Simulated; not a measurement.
# IrRh3: what a guessed cell relaxes into

Aim: relax a trial structure of IrRh3 and see where it ends.

Program: an electronic-structure code. Level of theory: DFT PBE, scalar-relativistic, plane waves, PAW. These are calculated values, not measurements.

**1. The starting structure**

The structure is hexagonal, space group P-6m2 (No. 187). Conventional cell: a = 2.687 Å, b = 2.687 Å, c = 8.784 Å, α = 90.00°, β = 90.00°, γ = 120.00°. Ir (site symmetry -6m2) has 6 Ir at 2.69 Å and 6 Rh at 2.69 Å in its first shell of neighbours. Around Rh (site symmetry -6m2) lie 12 Rh at 2.69 Å. Rh (site symmetry 3m) is surrounded by 9 Rh at 2.69 Å and 3 Ir at 2.69 Å.

Coordinates:

```xyz
4
Lattice="2.6866 0.0000 0.0000 -1.3433 2.3267 0.0000 0.0000 0.0000 8.7842" Properties=species:S:1:pos:R:3 pbc="T T T"
Ir    0.0000    1.5511    4.3921
Rh    0.0000    1.5511    0.0000
Rh    1.3433    0.7756    2.1960
Rh    1.3433    0.7756    6.5881
```


**2. Probe: one point on a coarse mesh**

The input, input.yaml:

```yaml
crystal:
  lattice:
    - [2.68659261, 0.0, 0.0]
    - [-1.34329631, 2.32665745, 0.0]
    - [0.0, 0.0, 8.78415486]
  atoms:
    - { symbol: Ir, position: [0.33333333, 0.66666667, 0.5] }
    - { symbol: Rh, position: [0.33333333, 0.66666667, 0.0] }
    - { symbol: Rh, position: [0.66666667, 0.33333333, 0.25] }
    - { symbol: Rh, position: [0.66666667, 0.33333333, 0.75] }
basis:
  ecutwfc: 420
kpoints:
  mp_grid: { grid: [6, 6, 2] }
hamiltonian:
  xc: pbe
scf:
  occupations: { method: gaussian, width: 0.1 }
  lower_state_search: "off"
output:
  forces: true
  stress: true
  eigenvalues: true
```

Command:

```
dft run input.yaml --threads 1 --pin off --max-ram 2560MiB --backend cpu --events-out ev --progress --plain --runs-dir out
```

Log, shortened:

```text
Warning: RAYON_NUM_THREADS=1 ignored (pool sized by the plan → 1); use --threads N
[...]
Pseudopotentials: kind: paw
Pseudopotential: Ir, paw, valence charge 17, recommended cutoff 420 eV (normal), Ir.paw
Pseudopotential: Rh, paw, valence charge 17, recommended cutoff 420 eV (normal), Rh.paw
Functional definition: PBE
[...]
Crystal: 4 atoms, lattice volume = 54.908 Å³
Basis set: ecut = 420 eV, 1091 PW (Γ), exchange–correlation on 36×36×120 points (8 copies of the dense FFT grid, shifted against one another)
Bands: 41, of which v1, the nominal top of the filled ones, is band 34 counted from 1 (33 counted from 0)
Symmetry: 12 space group operations
Space group: P-6m2 (ITA 187), of the structure as read, at distance tolerance 3.8e-5 Å
k-points: 14 of 72 (time reversal used)
[...]
SCF iter   1: F=—  HF=-31143.731645 eV  |F-HF|=—  |Δ(HF+E_count)|=         —  Δρ=1.86e-2  dr2=4.33e-1  ethr=1.77e-3  ⟨swp⟩=5.9  Hψ=1942  notcnv=0  defer=2
[...]
SCF iter   7: F=-31143.724294 eV  HF=-31143.724294 eV  |F-HF|=3.17e-8  |Δ(HF+E_count)|=   9.29e-9  Δρ=1.06e-5  dr2=5.17e-8  ethr=1.47e-10  ⟨swp⟩=6.8  Hψ=2015  notcnv=0
[...]
SCF converged after 7 iterations
Free energy (F): -31143.724294 eV
[...]
E sigma→0 (E₀):  -31143.712205 eV
Entropy (-TS):   -0.024178 eV (-6.045 meV/atom)
Fermi energy:    23.472458 eV
[...]
--- Forces (eV/Å), atoms counted from 1 ---
  atom   1  Ir    -0.00000000     0.00000000     0.00000000
  atom   2  Rh    -0.00000000     0.00000000     0.00000000
  atom   3  Rh     0.00000000    -0.00000000     0.01531329
  atom   4  Rh     0.00000000    -0.00000000    -0.01531329
[...]
--- Stress (GPa, compression-positive) ---
       13.673796      -0.000000       0.000000
       -0.000000      13.673796       0.000000
        0.000000       0.000000       4.809237
  P = ⅓ Tr σ = 10.7189 GPa (107.189 kbar)
--- Band table (eV; the first three rows and the last of 14) ---
[...]
```

It took 4.2 s on 1 thread of Intel Xeon at 2.50GHz (Skylake/Cascade Lake), shared host; peak memory 0.32 GiB.

From the probe: pressure 10.7 GPa, largest force 0.02 eV/Å, gap on this mesh none (metal). A guess like this is first relaxed loosely on the coarse mesh.

**3. Coarse relaxation**

Edit input.yaml of step 2 so:

```diff
@@ -23 +23,6 @@
   eigenvalues: true
+relax:
+  adjacent_minimum: "off"
+  f_tol: 0.04
+  max_steps: 70
+  cell: { stress_tol: 0.4 }
```

Command:

```
dft run input.yaml --threads 1 --pin off --max-ram 2560MiB --backend cpu --events-out ev --progress --plain --runs-dir out
```

Log:

```text
Warning: RAYON_NUM_THREADS=1 ignored (pool sized by the plan → 1); use --threads N
Engine: dft, x86_64-unknown-linux-gnu
[... 4 set-up lines as earlier in the session ...]
  parameter kappa = 0.804
  parameter beta = 0.06672455060314922
  exchange = pbe_x(kappa = kappa, mu = beta*pi^2/3)
  correlation = pbe_c(beta = beta)
Crystal: 4 atoms, lattice volume = 54.908 Å³
Basis set: ecut = 420 eV, 1091 PW (Γ), exchange–correlation on 36×36×120 points (8 copies of the dense FFT grid, shifted against one another)
Bands: 41, of which v1, the nominal top of the filled ones, is band 34 counted from 1 (33 counted from 0)
[... 2 set-up lines as earlier in the session ...]
k-points: 14 of 72 (time reversal used)
Non-local potential: Ir, projectors of the file, l = 0: 3, l = 1: 2, l = 2: 2, l = 3: 1
Non-local potential: Rh, projectors of the file, l = 0: 3, l = 1: 2, l = 2: 2, l = 3: 1
PAW form: soft (Blöchl's): semilocal exchange-correlation on the pseudo side does not see the compensation charge
PAW one-centre angular grid: Ir, 590 points (default); XC on 64 Gauss nodes
PAW one-centre angular grid: Rh, 590 points (default); XC on 64 Gauss nodes
Initial density: superposition of atomic densities (neutral atoms: chi_scale 0, normalization atom), corrected by the library's trained network
Initial wavefunctions: pseudopotential atomic-orbital guess
Functional: x = pbe(κ = 0.804, μ = 0.2195149727645171), c = pbe(β = 0.06672455060314922)
SCF iter   1: F=—  HF=-31143.731645 eV  |F-HF|=—  |Δ(HF+E_count)|=         —  Δρ=1.86e-2  dr2=4.33e-1  ethr=1.77e-3  ⟨swp⟩=5.9  Hψ=1942  notcnv=0  defer=2
preconditioner: auto → Kerker (q_TF=auto, 2.827 Å⁻¹)  [metal: Δε(μ)=0.032 eV  Ē_g=6.762 eV  σ=0.100 eV  W_gap=0.18  n_scr=24 (ndim 8)  ℏωp=30.1 eV  f_vac=0.000  D(μ)=4.57/eV (n_scr^D=52)]
SCF iter   2: F=—  HF=-31143.726989 eV  |F-HF|=—  |Δ(HF+E_count)|=   4.66e-3  Δρ=9.46e-3  dr2=1.28e-1  ethr=6.37e-4  ⟨swp⟩=1.0  Hψ=686  notcnv=0  defer=2
SCF iter   3: F=—  HF=-31143.724505 eV  |F-HF|=—  |Δ(HF+E_count)|=   2.48e-3  Δρ=1.20e-3  dr2=2.65e-3  ethr=1.88e-4  ⟨swp⟩=1.0  Hψ=560  notcnv=0  defer=2
SCF iter   4: F=—  HF=-31143.724354 eV  |F-HF|=—  |Δ(HF+E_count)|=   1.51e-4  Δρ=4.26e-4  dr2=5.39e-4  ethr=3.90e-6  ⟨swp⟩=1.1  Hψ=561  notcnv=0  defer=2
SCF iter   5: F=—  HF=-31143.724342 eV  |F-HF|=—  |Δ(HF+E_count)|=   1.21e-5  Δρ=1.21e-4  dr2=1.50e-5  ethr=7.93e-7  ⟨swp⟩=1.1  Hψ=561  notcnv=0  defer=2
SCF iter   6: F=—  HF=-31143.724294 eV  |F-HF|=—  |Δ(HF+E_count)|=   4.83e-5  Δρ=3.74e-5  dr2=5.35e-7  ethr=2.20e-8  ⟨swp⟩=2.4  Hψ=800  notcnv=0  defer=2
SCF iter   7: F=-31143.724294 eV  HF=-31143.724294 eV  |F-HF|=3.16e-8  |Δ(HF+E_count)|=   9.30e-9  Δρ=1.05e-5  dr2=5.15e-8  ethr=1.47e-10  ⟨swp⟩=6.8  Hψ=2016  notcnv=0
SCF 1 converged in 7 iterations: F = -31143.724294 eV  dr2 = 5.15e-8
relax step   1: F+E_penalty+E_count = -31143.72429374 eV  Δ(F+E_penalty+E_count) = +0.000e0 eV  max|allowed force component| = 1.531e-2 eV/Å  Δτ_max = 0.0000 Å  P = +10.719 GPa  Ω = 54.908 Å³  (7 SCF iters, dr2 threshold 1.00e-7 eV, accepted)
Crystal: 4 atoms, lattice volume = 59.027 Å³
Basis set: ecut = 420 eV, 1169 PW (Γ), exchange–correlation on 36×36×120 points (8 copies of the dense FFT grid, shifted against one another)
Initial density: handed on by an earlier stage of this run
Initial wavefunctions: those handed on with the density
iter 1 solved again at ethr=6.65e-4 eV; its pass at ethr=3.10e-3 eV (dr2=4.52e-1 eV) is discarded
SCF iter   1: F=—  HF=-31143.758806 eV  |F-HF|=—  |Δ(HF+E_count)|=         —  Δρ=1.42e-2  dr2=4.52e-1  ethr=6.65e-4  ⟨swp⟩=1.0  Hψ=2488  notcnv=0
preconditioner: auto → Kerker (q_TF=auto, 2.793 Å⁻¹)  [metal: Δε(μ)=0.050 eV  Ē_g=6.227 eV  σ=0.100 eV  W_gap=0.26  n_scr=24 (ndim 8)  ℏωp=29.0 eV  f_vac=0.000  D(μ)=6.26/eV (n_scr^D=66)]
SCF iter   2: F=—  HF=-31143.746379 eV  |F-HF|=—  |Δ(HF+E_count)|=   1.24e-2  Δρ=6.46e-3  dr2=1.15e-1  ethr=6.64e-4  ⟨swp⟩=1.0  Hψ=574  notcnv=0
SCF iter   3: F=—  HF=-31143.742991 eV  |F-HF|=—  |Δ(HF+E_count)|=   3.39e-3  Δρ=1.16e-3  dr2=2.72e-3  ethr=1.69e-4  ⟨swp⟩=1.0  Hψ=574  notcnv=0
SCF iter   4: F=—  HF=-31143.742854 eV  |F-HF|=—  |Δ(HF+E_count)|=   1.36e-4  Δρ=2.82e-4  dr2=2.55e-4  ethr=4.00e-6  ⟨swp⟩=1.1  Hψ=575  notcnv=0
SCF iter   5: F=—  HF=-31143.742801 eV  |F-HF|=—  |Δ(HF+E_count)|=   5.39e-5  Δρ=8.76e-5  dr2=4.53e-6  ethr=3.75e-7  ⟨swp⟩=1.1  Hψ=575  notcnv=0
SCF iter   6: F=-31143.742800 eV  HF=-31143.742800 eV  |F-HF|=8.00e-8  |Δ(HF+E_count)|=   9.32e-9  Δρ=2.60e-5  dr2=2.61e-7  ethr=5.88e-10  ⟨swp⟩=5.6  Hψ=2165  notcnv=0
SCF 2 converged in 6 iterations: F = -31143.742800 eV  dr2 = 2.61e-7
relax step   2: F+E_penalty+E_count = -31143.74280041 eV  Δ(F+E_penalty+E_count) = -1.851e-2 eV  max|allowed force component| = 9.829e-2 eV/Å  Δτ_max = 0.0016 Å  P = -9.235 GPa  Ω = 59.027 Å³  energy of the carried Pulay correction = -2.796e-3 eV  (6 SCF iters, dr2 threshold 4.00e-7 eV, accepted)
Crystal: 4 atoms, lattice volume = 57.112 Å³
Basis set: ecut = 420 eV, 1127 PW (Γ), exchange–correlation on 36×36×120 points (8 copies of the dense FFT grid, shifted against one another)
iter 1 solved again at ethr=1.34e-4 eV; its pass at ethr=3.10e-3 eV (dr2=9.08e-2 eV) is discarded
SCF iter   1: F=—  HF=-31143.813155 eV  |F-HF|=—  |Δ(HF+E_count)|=         —  Δρ=6.27e-3  dr2=8.81e-2  ethr=1.34e-4  ⟨swp⟩=1.1  Hψ=2404  notcnv=0
preconditioner: auto → Kerker (q_TF=auto, 2.809 Å⁻¹)  [metal: Δε(μ)=0.047 eV  Ē_g=6.479 eV  σ=0.100 eV  W_gap=0.25  n_scr=24 (ndim 8)  ℏωp=29.5 eV  f_vac=0.000  D(μ)=5.62/eV (n_scr^D=64)]
SCF iter   2: F=—  HF=-31143.810557 eV  |F-HF|=—  |Δ(HF+E_count)|=   2.60e-3  Δρ=2.91e-3  dr2=2.29e-2  ethr=1.30e-4  ⟨swp⟩=1.0  Hψ=574  notcnv=0
SCF iter   3: F=—  HF=-31143.809799 eV  |F-HF|=—  |Δ(HF+E_count)|=   7.59e-4  Δρ=5.11e-4  dr2=7.93e-4  ethr=3.36e-5  ⟨swp⟩=1.0  Hψ=574  notcnv=0
SCF iter   4: F=—  HF=-31143.809766 eV  |F-HF|=—  |Δ(HF+E_count)|=   3.22e-5  Δρ=9.68e-5  dr2=4.25e-5  ethr=1.17e-6  ⟨swp⟩=1.0  Hψ=574  notcnv=0
SCF iter   5: F=—  HF=-31143.809725 eV  |F-HF|=—  |Δ(HF+E_count)|=   4.14e-5  Δρ=3.31e-5  dr2=3.55e-6  ethr=6.25e-8  ⟨swp⟩=1.1  Hψ=575  notcnv=0
SCF iter   6: F=-31143.809725 eV  HF=-31143.809725 eV  |F-HF|=3.87e-8  |Δ(HF+E_count)|=   5.36e-8  Δρ=9.32e-6  dr2=6.36e-8  ethr=5.88e-10  ⟨swp⟩=4.9  Hψ=2001  notcnv=0
SCF 3 converged in 6 iterations: F = -31143.809725 eV  dr2 = 6.36e-8
relax step   3: F+E_penalty+E_count = -31143.80972483 eV  Δ(F+E_penalty+E_count) = -6.692e-2 eV  max|allowed force component| = 1.311e-4 eV/Å  Δτ_max = 0.0031 Å  P = -1.056 GPa  Ω = 57.112 Å³  energy of the carried Pulay correction = -1.523e-3 eV  (6 SCF iters, dr2 threshold 4.00e-7 eV, accepted)
Crystal: 4 atoms, lattice volume = 56.876 Å³
iter 1 solved again at ethr=2.31e-6 eV; its pass at ethr=3.10e-3 eV (dr2=1.57e-3 eV) is discarded
SCF iter   1: F=—  HF=-31143.810699 eV  |F-HF|=—  |Δ(HF+E_count)|=         —  Δρ=8.03e-4  dr2=1.56e-3  ethr=2.31e-6  ⟨swp⟩=1.9  Hψ=2251  notcnv=0
preconditioner: auto → Kerker (q_TF=auto, 2.811 Å⁻¹)  [metal: Δε(μ)=0.020 eV  Ē_g=6.500 eV  σ=0.100 eV  W_gap=0.11  n_scr=24 (ndim 8)  ℏωp=29.5 eV  f_vac=0.000  D(μ)=5.63/eV (n_scr^D=64)]
SCF iter   2: F=—  HF=-31143.810655 eV  |F-HF|=—  |Δ(HF+E_count)|=   4.35e-5  Δρ=3.73e-4  dr2=4.10e-4  ethr=2.29e-6  ⟨swp⟩=1.0  Hψ=574  notcnv=0
SCF iter   3: F=—  HF=-31143.810643 eV  |F-HF|=—  |Δ(HF+E_count)|=   1.24e-5  Δρ=6.36e-5  dr2=1.47e-5  ethr=6.02e-7  ⟨swp⟩=1.0  Hψ=574  notcnv=0
SCF iter   4: F=—  HF=-31143.810610 eV  |F-HF|=—  |Δ(HF+E_count)|=   3.32e-5  Δρ=1.26e-5  dr2=5.67e-7  ethr=2.16e-8  ⟨swp⟩=1.0  Hψ=574  notcnv=0
iter 5 did not close the SCF: its close was put off for the readings that it lacked (scf_convergence_deferred on its scf_iter line)
SCF iter   5: F=-31143.810610 eV  HF=-31143.810610 eV  |F-HF|=3.58e-8  |Δ(HF+E_count)|=   3.18e-8  Δρ=4.04e-6  dr2=3.99e-8  ethr=8.34e-10  ⟨swp⟩=1.1  Hψ=575  notcnv=0
SCF iter   6: F=-31143.810610 eV  HF=-31143.810610 eV  |F-HF|=4.07e-10  |Δ(HF+E_count)|=   1.59e-9  Δρ=1.22e-6  dr2=8.43e-10  ethr=5.87e-11  ⟨swp⟩=2.0  Hψ=1555  notcnv=0
SCF 4 converged in 6 iterations: F = -31143.810610 eV  dr2 = 8.43e-10
relax step   4: F+E_penalty+E_count = -31143.81060971 eV  Δ(F+E_penalty+E_count) = -8.849e-4 eV  max|allowed force component| = 5.647e-3 eV/Å  Δτ_max = 0.0002 Å  P = +0.073 GPa  Ω = 56.876 Å³  energy of the carried Pulay correction = -1.363e-3 eV  (6 SCF iters, dr2 threshold 4.00e-7 eV, accepted)
Basis set: ecut = 420 eV, 1127 PW (Γ), exchange–correlation on 40×40×120 points (8 copies of the dense FFT grid, shifted against one another)
Initial wavefunctions: pseudopotential atomic-orbital guess (no wavefunctions were taken with the density)
iter 1 solved again at ethr=5.34e-8 eV; its pass at ethr=3.10e-3 eV (dr2=3.63e-5 eV) is discarded
SCF iter   1: F=—  HF=-31143.811662 eV  |F-HF|=—  |Δ(HF+E_count)|=         —  Δρ=5.10e-4  dr2=3.92e-6  ethr=5.34e-8  ⟨swp⟩=3.0  Hψ=3317  notcnv=0
preconditioner: auto → Kerker (q_TF=auto, 2.811 Å⁻¹)  [metal: Δε(μ)=0.023 eV  Ē_g=6.500 eV  σ=0.100 eV  W_gap=0.13  n_scr=24 (ndim 8)  ℏωp=29.5 eV  f_vac=0.000  D(μ)=5.64/eV (n_scr^D=64)]
SCF iter   2: F=—  HF=-31143.811854 eV  |F-HF|=—  |Δ(HF+E_count)|=   1.92e-4  Δρ=2.60e-4  dr2=9.93e-7  ethr=5.76e-9  ⟨swp⟩=1.1  Hψ=577  notcnv=0
iter 3 did not close the SCF: its close was put off for the readings that it lacked (scf_convergence_deferred on its scf_iter line)
SCF iter   3: F=-31143.811926 eV  HF=-31143.811926 eV  |F-HF|=2.04e-8  |Δ(HF+E_count)|=   7.22e-5  Δρ=5.51e-6  dr2=2.43e-9  ethr=1.46e-9  ⟨swp⟩=2.4  Hψ=1063  notcnv=0
iter 4 did not close the SCF: its close was put off for the readings that it lacked (scf_convergence_deferred on its scf_iter line)
SCF iter   4: F=-31143.811926 eV  HF=-31143.811926 eV  |F-HF|=1.38e-10  |Δ(HF+E_count)|=   2.08e-8  Δρ=8.08e-7  dr2=3.20e-10  ethr=3.57e-12  ⟨swp⟩=2.2  Hψ=867  notcnv=0
iter 5 did not close the SCF: its close was put off for the readings that it lacked (scf_convergence_deferred on its scf_iter line)
SCF iter   5: F=-31143.811926 eV  HF=-31143.811926 eV  |F-HF|=4.00e-11  |Δ(HF+E_count)|=  4.37e-11  Δρ=2.44e-7  dr2=5.91e-11  ethr=1.00e-12  ⟨swp⟩=1.0  Hψ=574  notcnv=0
SCF iter   6: F=-31143.811926 eV  HF=-31143.811926 eV  |F-HF|=1.46e-11  |Δ(HF+E_count)|=    0.00e0  Δρ=4.94e-8  dr2=5.58e-12  ethr=1.00e-12  ⟨swp⟩=1.2  Hψ=1207  notcnv=0
SCF 5 converged in 6 iterations: F = -31143.811926 eV  dr2 = 5.58e-12
relax step   5: F+E_penalty+E_count = -31143.81192626 eV  Δ(F+E_penalty+E_count) = -1.317e-3 eV  max|allowed force component| = 5.682e-3 eV/Å  Δτ_max = 0.0000 Å  P = +0.059 GPa  Ω = 56.876 Å³  stress off target by 9.04e-2 GPa  SCF on the basis re-selected at this cell (its energy is not comparable with the rows above)  (6 SCF iters)
basis re-selected at this cell: Δ(F+E_penalty+E_count) = -1.317e-3 eV, ΔP = -0.014 GPa vs the last step (what re-selecting the basis moved, of the pressure what is left beyond the Pulay correction that the steps carried, after the strain that the cell walked since its last selection, with what the two solves' SCF thresholds leave and, on support functions, any second-order correction that the steps lacked; it is no measure of the basis error at this ecutwfc). The dense FFT grid was sized anew with the basis: this SCF ran on 20×20×60 points, the steps before it on 18×18×60, so part of this shift can come from that change (see relax.cell in the input reference). This SCF's stress stands 9.04e-2 GPa from its target on what of the cell is left free (relax.cell.stress_tol is 4.00e-1 GPa) and its largest allowed force component is 5.68e-3 eV/Å (relax.f_tol is 4.00e-2 eV/Å): within both
SCF converged after 6 iterations
Free energy (F): -31143.811926 eV
Harris-Foulkes:  -31143.811926 eV  (|F-HF|=1.46e-11)
Internal energy: -31143.783739 eV  (E = F + TS)
E sigma→0 (E₀):  -31143.797833 eV
Entropy (-TS):   -0.028187 eV (-7.047 meV/atom)
Fermi energy:    22.455813 eV
--- Per-component energies (eV) ---
  E_band       = -381.716391
  E_kinetic    = 2340.554699
  E_local      = -5886.083381  (includes V_loc(G=0)·N_el)
  E_nonlocal   = 1136.490834
  E_hartree    = 2103.497640
  E_xc         = -932.875864
  E_vxc        = -1134.743398  (∫ρ·V_xc dr)
  E_paw        = -19983.988189  (= ΣΔE_a)
  E_vpaw       = -1044.933126  (= ΣTr[D̂ρ^β])
  E_aug_tail   = 0.002694  (compensation charges beyond the density's cutoff)
  E_ewald      = -9921.382172
  E_smearing   = -0.028187  (= −TS)
  E_closure    = -0.000000  (closes the sum)
  Σ components = -31143.811926   (vs F -31143.811926, Δ=0.00e0)
--- Forces (eV/Å), atoms counted from 1 ---
  atom   1  Ir    -0.00000000     0.00000000    -0.00000000
  atom   2  Rh    -0.00000000     0.00000000    -0.00000000
  atom   3  Rh     0.00000000    -0.00000000    -0.00568185
  atom   4  Rh     0.00000000    -0.00000000     0.00568185
  max |Σ_I F_I| component: 9.25e-18 eV/Å
--- Stress (GPa, compression-positive) ---
        0.090385      -0.000000       0.000000
       -0.000000       0.090385      -0.000000
        0.000000      -0.000000      -0.003607
  P = ⅓ Tr σ = 0.0591 GPa (0.591 kbar)
--- Band table (eV; the first three rows and the last of 14) ---
  k-point 0: bands = ["-70.1691", "-56.3328", "-56.3249", "-56.1529", "-27.0922", "-26.7502", "-26.7502", "-24.4385", "-24.2979", "-23.9318", "-23.9258", "-23.9258", "-23.9185", "-23.9185", "-23.7557", "-23.7557", "13.2831", "15.5578", "16.4146", "16.5392", "19.0392", "19.0392", "19.1155", "19.2736", "19.4181", "19.4181", "19.6009", "19.6423", "19.6423", "20.1113", "20.1113", "20.5272", "20.5272", "22.0483", "22.0483", "22.2385", "22.2385", "22.7688", "22.7688", "23.0997", "30.8305"]
  k-point 1: bands = ["-70.1691", "-56.3330", "-56.3247", "-56.1529", "-27.0921", "-26.7502", "-26.7502", "-24.4597", "-24.2675", "-23.9412", "-23.9264", "-23.9264", "-23.9178", "-23.9178", "-23.7557", "-23.7557", "13.4053", "15.2929", "16.0766", "16.7425", "19.0166", "19.0166", "19.1397", "19.3969", "19.3969", "19.4085", "19.7382", "19.7382", "19.9250", "19.9250", "21.1025", "21.1473", "21.1473", "21.1911", "21.1911", "21.3074", "22.5989", "22.5989", "22.7849", "22.7849", "33.4921"]
  k-point 2: bands = ["-70.1596", "-56.3165", "-56.3103", "-56.1401", "-27.0706", "-26.8905", "-26.7838", "-24.4061", "-24.2907", "-24.0542", "-24.0415", "-23.9568", "-23.9467", "-23.9187", "-23.8620", "-23.7807", "14.2562", "16.3584", "17.0528", "17.0713", "18.2973", "18.3904", "18.5987", "19.4016", "19.4483", "19.5493", "19.7328", "19.7942", "19.8827", "20.1337", "20.2837", "20.3898", "20.7337", "20.7422", "22.0206", "22.1575", "22.5662", "22.8105", "22.9902", "26.6631", "30.7360"]
  k-point 13: bands = ["-70.1260", "-56.2588", "-56.2588", "-56.0952", "-27.1396", "-27.1310", "-26.9948", "-24.3145", "-24.3124", "-24.2700", "-24.2374", "-24.2330", "-24.2146", "-24.0548", "-23.9984", "-23.9636", "16.9900", "17.3986", "17.5074", "17.5286", "17.6157", "18.0308", "18.2587", "18.7406", "19.1727", "19.2991", "19.3694", "19.4248", "20.5745", "20.7752", "21.8021", "21.8925", "22.6094", "22.6267", "22.6279", "22.8721", "27.8122", "29.0714", "29.2037", "29.3079", "29.8178"]
--- Relaxed structure (4 steps of the walk, 4 accepted, 1 SCFs on fresh bases) ---
  F+E_penalty+E_count = -31143.81192626 eV   max|allowed force component| = 5.682e-3 eV/Å   (the final SCF, on the basis selected at the relaxed cell)
  cell:  # Å, volume = 56.8760 Å³
    - [2.7406480974690886, 2.9448340492463013e-9, 0.0]
    - [-1.3703240512848454, 2.3734708737693038, 0.0]
    - [0.0, 0.0, 8.743626987688168]
  atoms:
    - { symbol: Ir, position: [0.33333333333333337, 0.6666666666666667, 0.5] }
    - { symbol: Rh, position: [0.33333333333333337, 0.6666666666666667, 1.234270330800503e-20] }
    - { symbol: Rh, position: [0.6666666666666666, 0.3333333333333333, 0.25051520749006856] }
    - { symbol: Rh, position: [0.6666666666666666, 0.3333333333333333, 0.7494847925099316] }
```

Wall time 23 s (1 thread of Intel Xeon at 2.50GHz (Skylake/Cascade Lake), shared host); peak memory 0.35 GiB.

The steps of the relaxation:

```
step  energy from step 1 (eV/cell)  largest force component (eV/Å)  pressure (GPa)  volume (Å³)
   1                        0.0000                          0.0153           10.72        54.91
   2                       -0.0185                          0.0983           -9.23        59.03
   3                       -0.0854                          0.0001           -1.06        57.11
   4                       -0.0863                          0.0056            0.07        56.88
   5                       -0.0876                          0.0057            0.06        56.88
```

Step 1 is the start. Step 5 repeats the geometry before it on a plane-wave basis chosen anew for that cell, so its energy need not be comparable with the rows above.

|  | before | after | change |
| --- | --- | --- | --- |
| a (Å) | 2.687 | 2.741 | +2.0 % |
| b (Å) | 2.687 | 2.741 | +2.0 % |
| c (Å) | 8.784 | 8.744 | -0.5 % |
| volume (Å³/atom) | 13.73 | 14.22 | +3.6 % |
| shortest distance (Å) | 2.687 | 2.695 | +0.3 % |
| space group (0.01 Å) | P-6m2 | P-6m2 | same |

Forces and stress were held to the start's 12 operations: a distortion of lower symmetry was not tested.

(Part 1 of 2 ends here.)
